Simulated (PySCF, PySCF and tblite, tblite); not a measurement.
# C₅H₇F₂NO: conformers and averaged spectra

Aim: find the conformers of C₅H₇F₂NO (`CN(C=O)CC=C(F)F`), weigh them, and average their properties.

Computed with tblite 0.8.0 (tight binding) and PySCF 2.14.0 (DFT, with response routines of our own); each step states its level. Atoms count from 0 throughout.

## (1) The starting structure

16 atoms, charge 0, multiplicity 1; geometry from: MMFF94s geometry.

Bonds of the start (Å): C0–H10 1.10, C0–H11 1.09, C0–H9 1.09, C0–N1 1.46, C2–H12 1.12, C2–O3 1.24, C4–C5 1.48, C4–H13 1.10, C4–H14 1.09, C5–C6 1.34, C5–H15 1.09, C6–F7 1.35, C6–F8 1.35, N1–C2 1.36, N1–C4 1.45.

## (2) GFN2-xTB relaxation, conformer 1

What the job is given:

```
{"job": {"xc": "GFN2-xTB", "basis": "xTB", "kind": "relax"}, "charge": 0, "multiplicity": 1}
C     -1.189700    -1.130400     0.434000
N     -0.948300     0.031300    -0.416700
C     -1.833500     1.066000    -0.482200
O     -1.694300     2.100200    -1.149500
C      0.304000     0.082900    -1.143100
C      1.371800     0.616900    -0.263300
C      2.474300    -0.058500     0.075500
F      2.670700    -1.315700    -0.361800
F      3.397500     0.510900     0.882000
H     -0.428200    -1.192100     1.208700
H     -2.178300    -1.053700     0.918600
H     -1.180000    -2.032200    -0.182300
H     -2.754000     0.905400     0.130400
H      0.200200     0.752100    -2.014600
H      0.526300    -0.906800    -1.535100
H      1.254000     1.632600     0.120700
```

Run with:

```console
OMP_NUM_THREADS=1 python ens_run.py task.json out
```

The driver reads the study from task.json and runs its stages one after another.

Output:

```text
step      E/eV     max force
  0    -835.46256    2.403
  1    -835.55208    2.399
  2    -835.62286    0.724
  3    -835.65939    0.656
  4    -835.68061    0.693
  5    -835.68802    0.357
  6    -835.69211    0.205
  7    -835.69566    0.157
  8    -835.69717    0.097
  9    -835.69801    0.074
 10    -835.69851    0.062
 11    -835.69888    0.051
 12    -835.69907    0.032
 13    -835.69907    0.032
 14    -835.69915    0.028
 15    -835.69935    0.034
 16    -835.69943    0.032
 17    -835.69964    0.049
 18    -835.69980    0.056
 19    -835.69998    0.047
 20    -835.70013    0.027
 21    -835.70024    0.026
 22    -835.70033    0.023
 23    -835.70041    0.026
 24    -835.70047    0.024
 25    -835.70053    0.024
 26    -835.70059    0.026
 27    -835.70067    0.025
 28    -835.70075    0.032
 29    -835.70084    0.033
 30    -835.70099    0.037
 31    -835.70123    0.051
 32    -835.70154    0.052
 33    -835.70188    0.042
 34    -835.70223    0.049
 35    -835.70267    0.057
 36    -835.70323    0.064
 37    -835.70380    0.054
 38    -835.70419    0.039
 39    -835.70441    0.040
 40    -835.70459    0.040
 41    -835.70483    0.042
 42    -835.70506    0.035
 43    -835.70524    0.030
 44    -835.70536    0.024
 45    -835.70544    0.020
 46    -835.70552    0.022
 47    -835.70559    0.027
 48    -835.70565    0.027
 49    -835.70574    0.025
 50    -835.70588    0.030
 51    -835.70606    0.031
 52    -835.70619    0.024
 53    -835.70625    0.019
 54    -835.70629    0.019
 55    -835.70635    0.019
 56    -835.70640    0.019
 57    -835.70644    0.016
 58    -835.70648    0.015
 59    -835.70652    0.016
 60    -835.70658    0.025
 61    -835.70665    0.025
 62    -835.70671    0.021
 63    -835.70677    0.021
 64    -835.70683    0.020
 65    -835.70689    0.023
 66    -835.70693    0.015
 67    -835.70696    0.012
 68    -835.70699    0.013
 69    -835.70701    0.014
 70    -835.70703    0.014
 71    -835.70704    0.008
 72    -835.70706    0.009
 73    -835.70708    0.013
 74    -835.70711    0.014
 75    -835.70713    0.011
 76    -835.70715    0.012
 77    -835.70717    0.012
 78    -835.70720    0.014
 79    -835.70722    0.012
 80    -835.70724    0.012
 81    -835.70725    0.010
 82    -835.70727    0.012
 83    -835.70728    0.013
 84    -835.70730    0.009
 85    -835.70731    0.009
 86    -835.70732    0.013
 87    -835.70734    0.016
 88    -835.70739    0.018
 89    -835.70743    0.018
 90    -835.70748    0.014
 91    -835.70755    0.020
 92    -835.70763    0.025
 93    -835.70772    0.027
 94    -835.70780    0.021
 95    -835.70785    0.017
 96    -835.70788    0.017
 97    -835.70790    0.010
 98    -835.70791    0.010
 99    -835.70792    0.007
100    -835.70793    0.007
101    -835.70794    0.007
102    -835.70795    0.006
103    -835.70796    0.007
104    -835.70796    0.007
105    -835.70797    0.006
106    -835.70798    0.006
107    -835.70798    0.005
108    -835.70799    0.005
109    -835.70799    0.005
110    -835.70799    0.003
```

Wall time 0.62 s (1 thread of Arm Neoverse V1, shared host).

Relaxing gained 0.245 eV and moved the atoms by 0.19 Å on average (rms).

GFN2-xTB relaxation, conformer 2:

What the job is given:

```
{"job": {"xc": "GFN2-xTB", "basis": "xTB", "kind": "relax"}, "charge": 0, "multiplicity": 1}
C     -1.173800     0.651300     1.142700
N     -0.919700    -0.285300     0.061900
C     -1.561600    -1.507000     0.037900
O     -2.401000    -1.891800     0.833900
C      0.055800     0.069600    -0.939200
C      1.425000    -0.182500    -0.426700
C      2.384300     0.752900    -0.362500
F      2.145400     2.014200    -0.769300
F      3.605100     0.421100     0.124400
H     -1.953800     0.279500     1.831300
H     -0.265000     0.826200     1.706300
H     -1.530000     1.592700     0.707700
H     -1.276300    -2.124200    -0.815400
H     -0.103800     1.114700    -1.236200
H     -0.103300    -0.538700    -1.835300
H      1.665200    -1.183900    -0.073000
```

Output:

```text
step      E/eV     max force
  0    -835.42543    1.840
  1    -835.52990    1.501
  2    -835.58756    0.757
  3    -835.63385    0.740
  4    -835.65084    0.525
  5    -835.65664    0.304
  6    -835.66074    0.194
  7    -835.66476    0.131
  8    -835.66596    0.089
  9    -835.66677    0.061
 10    -835.66736    0.057
 11    -835.66784    0.057
 12    -835.66817    0.054
 13    -835.66848    0.049
 14    -835.66881    0.056
 15    -835.66913    0.055
 16    -835.66940    0.044
 17    -835.66960    0.047
 18    -835.66974    0.041
 19    -835.66984    0.026
 20    -835.66984    0.026
 21    -835.66987    0.016
 22    -835.66991    0.018
 23    -835.66992    0.015
 24    -835.66995    0.015
 25    -835.66996    0.013
 26    -835.66998    0.013
 27    -835.67002    0.017
 28    -835.67005    0.018
 29    -835.67009    0.015
 30    -835.67013    0.019
 31    -835.67017    0.021
 32    -835.67023    0.021
 33    -835.67027    0.018
 34    -835.67031    0.016
 35    -835.67036    0.019
 36    -835.67040    0.019
 37    -835.67045    0.021
 38    -835.67050    0.018
 39    -835.67055    0.019
 40    -835.67060    0.021
 41    -835.67067    0.022
 42    -835.67073    0.021
 43    -835.67079    0.025
 44    -835.67086    0.026
 45    -835.67096    0.023
 46    -835.67106    0.026
 47    -835.67115    0.018
 48    -835.67121    0.020
 49    -835.67127    0.020
 50    -835.67134    0.021
 51    -835.67141    0.019
 52    -835.67145    0.014
 53    -835.67148    0.012
 54    -835.67150    0.012
 55    -835.67152    0.011
 56    -835.67153    0.009
 57    -835.67154    0.010
 58    -835.67156    0.010
 59    -835.67158    0.013
 60    -835.67160    0.013
 61    -835.67162    0.010
 62    -835.67164    0.009
 63    -835.67165    0.008
 64    -835.67166    0.011
 65    -835.67168    0.009
 66    -835.67169    0.009
 67    -835.67171    0.010
 68    -835.67173    0.011
 69    -835.67175    0.011
 70    -835.67176    0.009
 71    -835.67178    0.010
 72    -835.67180    0.010
 73    -835.67182    0.011
 74    -835.67184    0.010
 75    -835.67185    0.011
 76    -835.67187    0.010
 77    -835.67189    0.010
 78    -835.67190    0.009
 79    -835.67191    0.006
 80    -835.67191    0.004
 81    -835.67191    0.004
```

Wall time 0.43 s (1 thread of Arm Neoverse V1, shared host).

Relaxing gained 0.246 eV and moved the atoms by 0.09 Å on average (rms).

## (3) GFN2-xTB relaxation, conformer 3

What the job is given:

```
{"job": {"xc": "GFN2-xTB", "basis": "xTB", "kind": "relax"}, "charge": 0, "multiplicity": 1}
C     -1.462400     0.298700     0.960200
N     -0.799400    -0.038000    -0.285700
C     -1.071000     0.610700    -1.452400
O     -0.581700     0.380600    -2.555800
C      0.186300    -1.111600    -0.256100
C      1.551000    -0.670000     0.149900
C      2.023200     0.559400     0.404500
F      1.243200     1.653500     0.334700
F      3.321100     0.695100     0.769000
H     -2.149500     1.149200     0.821900
H     -2.056800    -0.564300     1.291400
H     -0.736000     0.553900     1.726800
H     -1.838100     1.411700    -1.323400
H      0.262600    -1.556500    -1.264900
H     -0.172600    -1.884600     0.416900
H      2.272500    -1.479100     0.251700
```

Output:

```text
step      E/eV     max force
  0    -835.43814    1.864
  1    -835.52833    1.741
  2    -835.59690    0.764
  3    -835.63373    0.635
  4    -835.64555    0.520
  5    -835.65128    0.207
  6    -835.65426    0.163
  7    -835.65749    0.128
  8    -835.65870    0.085
  9    -835.65978    0.092
 10    -835.66071    0.101
 11    -835.66147    0.084
 12    -835.66197    0.050
 13    -835.66248    0.066
 14    -835.66312    0.078
 15    -835.66382    0.091
 16    -835.66438    0.067
 17    -835.66477    0.048
 18    -835.66500    0.035
 19    -835.66500    0.035
 20    -835.66507    0.036
 21    -835.66515    0.028
 22    -835.66519    0.024
 23    -835.66526    0.025
 24    -835.66531    0.028
 25    -835.66539    0.027
 26    -835.66545    0.029
 27    -835.66551    0.021
 28    -835.66558    0.022
 29    -835.66566    0.030
 30    -835.66575    0.026
 31    -835.66582    0.019
 32    -835.66588    0.020
 33    -835.66594    0.018
 34    -835.66600    0.018
 35    -835.66604    0.019
 36    -835.66607    0.019
 37    -835.66611    0.017
 38    -835.66616    0.018
 39    -835.66620    0.015
 40    -835.66624    0.015
 41    -835.66627    0.016
 42    -835.66630    0.014
 43    -835.66633    0.015
 44    -835.66635    0.013
 45    -835.66637    0.010
 46    -835.66639    0.010
 47    -835.66640    0.009
 48    -835.66641    0.006
 49    -835.66641    0.006
 50    -835.66642    0.009
 51    -835.66644    0.012
 52    -835.66645    0.010
 53    -835.66647    0.013
 54    -835.66649    0.014
 55    -835.66652    0.015
 56    -835.66656    0.018
 57    -835.66660    0.016
 58    -835.66664    0.015
 59    -835.66667    0.015
 60    -835.66670    0.015
 61    -835.66674    0.018
 62    -835.66678    0.014
 63    -835.66680    0.013
 64    -835.66682    0.013
 65    -835.66686    0.018
 66    -835.66690    0.024
 67    -835.66696    0.020
 68    -835.66701    0.020
 69    -835.66705    0.019
 70    -835.66710    0.016
 71    -835.66715    0.016
 72    -835.66717    0.011
 73    -835.66719    0.007
 74    -835.66719    0.004
 75    -835.66719    0.003
```

It took 0.4 s on 1 thread of Arm Neoverse V1, shared host.

Gain 0.229 eV; displacement 0.09 Å root mean square.

**GFN2-xTB relaxation, conformer 4**

What the job is given:

```
{"job": {"xc": "GFN2-xTB", "basis": "xTB", "kind": "relax"}, "charge": 0, "multiplicity": 1}
C     -1.583000     0.038800    -1.169800
N     -0.814500     0.415500    -0.011900
C     -1.410000     0.547700     1.232100
O     -2.612200     0.408600     1.452700
C      0.617000     0.628200    -0.147000
C      1.325600    -0.671800    -0.002300
C      2.249700    -0.909100     0.934700
F      2.588800     0.046800     1.835300
F      2.852800    -2.122500     0.989900
H     -1.508100     0.834700    -1.911600
H     -1.204500    -0.894400    -1.583700
H     -2.651000    -0.098400    -0.918600
H     -0.714700     0.823500     2.038900
H      0.952700     1.357700     0.592000
H      0.808600     1.067100    -1.141500
H      1.095200    -1.463500    -0.689800
```

Output:

```text
step      E/eV     max force
  0    -835.38277    2.001
  1    -835.49595    1.738
  2    -835.55938    0.891
  3    -835.60401    0.835
  4    -835.62478    0.579
  5    -835.63094    0.358
  6    -835.63487    0.183
  7    -835.63917    0.166
  8    -835.64066    0.110
  9    -835.64173    0.082
 10    -835.64244    0.064
 11    -835.64296    0.051
 12    -835.64330    0.051
 13    -835.64367    0.057
 14    -835.64412    0.065
 15    -835.64457    0.056
 16    -835.64489    0.044
 17    -835.64511    0.038
 18    -835.64511    0.038
 19    -835.64519    0.028
 20    -835.64535    0.038
 21    -835.64538    0.027
 22    -835.64540    0.017
 23    -835.64544    0.022
 24    -835.64545    0.014
 25    -835.64546    0.013
 26    -835.64550    0.013
 27    -835.64552    0.011
 28    -835.64554    0.009
 29    -835.64555    0.008
 30    -835.64556    0.008
 31    -835.64558    0.008
 32    -835.64558    0.009
 33    -835.64559    0.007
 34    -835.64559    0.005
 35    -835.64560    0.005
 36    -835.64560    0.004
 37    -835.64560    0.005
 38    -835.64561    0.005
 39    -835.64561    0.007
 40    -835.64562    0.008
 41    -835.64563    0.007
 42    -835.64563    0.007
 43    -835.64564    0.007
 44    -835.64565    0.008
 45    -835.64566    0.010
 46    -835.64567    0.012
 47    -835.64568    0.011
 48    -835.64571    0.016
 49    -835.64573    0.016
 50    -835.64575    0.010
 51    -835.64576    0.008
 52    -835.64577    0.005
 53    -835.64577    0.007
 54    -835.64578    0.006
 55    -835.64578    0.006
 56    -835.64579    0.005
 57    -835.64579    0.008
 58    -835.64580    0.008
 59    -835.64581    0.005
 60    -835.64581    0.004
 61    -835.64581    0.004
```

Run time: 0.31 s. Hardware: 1 thread of Arm Neoverse V1, shared host.

Gain 0.263 eV; displacement 0.06 Å root mean square.

## (4) GFN2-xTB relaxation, conformer 5

What the job is given:

```
{"job": {"xc": "GFN2-xTB", "basis": "xTB", "kind": "relax"}, "charge": 0, "multiplicity": 1}
C     -1.549700     0.234700    -1.272400
N     -0.933700     0.002900     0.004000
C     -1.420000     0.557900     1.173700
O     -0.973900     0.419900     2.287500
C      0.245800    -0.859300     0.082500
C      1.457900    -0.047500    -0.230400
C      2.536000     0.014500     0.561500
F      2.590200    -0.690600     1.716500
F      3.595800     0.763200     0.197500
H     -1.880100    -0.721700    -1.688400
H     -2.434800     0.885300    -1.169000
H     -0.843900     0.710700    -1.942500
H     -2.323300     1.190300     1.002900
H      0.138200    -1.661200    -0.664200
H      0.307100    -1.314200     1.066900
H      1.480800     0.524000    -1.137500
```

Output:

```text
step      E/eV     max force
  0    -835.41026    1.920
  1    -835.50973    1.417
  2    -835.56291    0.748
  3    -835.60195    0.521
  4    -835.61742    0.222
  5    -835.62177    0.234
  6    -835.62463    0.214
  7    -835.62671    0.102
  8    -835.62815    0.082
  9    -835.62861    0.058
 10    -835.62912    0.047
 11    -835.62935    0.034
 12    -835.62935    0.034
 13    -835.62945    0.030
 14    -835.62970    0.037
 15    -835.62981    0.044
 16    -835.63000    0.037
 17    -835.63017    0.038
 18    -835.63033    0.032
 19    -835.63049    0.035
 20    -835.63062    0.028
 21    -835.63070    0.021
 22    -835.63075    0.026
 23    -835.63078    0.022
 24    -835.63080    0.013
 25    -835.63082    0.010
 26    -835.63083    0.012
 27    -835.63085    0.013
 28    -835.63087    0.013
 29    -835.63089    0.011
 30    -835.63091    0.013
 31    -835.63093    0.011
 32    -835.63095    0.014
 33    -835.63098    0.016
 34    -835.63101    0.017
 35    -835.63105    0.017
 36    -835.63110    0.017
 37    -835.63114    0.014
 38    -835.63117    0.015
 39    -835.63121    0.017
 40    -835.63125    0.016
 41    -835.63130    0.022
 42    -835.63135    0.021
 43    -835.63139    0.014
 44    -835.63141    0.012
 45    -835.63144    0.010
 46    -835.63146    0.014
 47    -835.63149    0.015
 48    -835.63153    0.016
 49    -835.63158    0.018
 50    -835.63163    0.019
 51    -835.63167    0.014
 52    -835.63170    0.012
 53    -835.63172    0.011
 54    -835.63175    0.012
 55    -835.63176    0.010
 56    -835.63178    0.009
 57    -835.63179    0.010
 58    -835.63182    0.015
 59    -835.63187    0.020
 60    -835.63193    0.020
 61    -835.63199    0.019
 62    -835.63203    0.013
 63    -835.63207    0.014
 64    -835.63210    0.015
 65    -835.63214    0.012
 66    -835.63216    0.014
 67    -835.63218    0.013
 68    -835.63220    0.010
 69    -835.63221    0.008
 70    -835.63223    0.007
 71    -835.63224    0.011
 72    -835.63225    0.014
 73    -835.63227    0.011
 74    -835.63229    0.009
 75    -835.63230    0.008
 76    -835.63230    0.007
 77    -835.63231    0.007
 78    -835.63232    0.006
 79    -835.63232    0.010
 80    -835.63233    0.004
 81    -835.63233    0.003
```

Wall time 0.42 s (1 thread of Arm Neoverse V1, shared host).

The energy fell by 0.222 eV, and the atoms moved 0.09 Å (root mean square).

(Continued in part 2 of 3.)
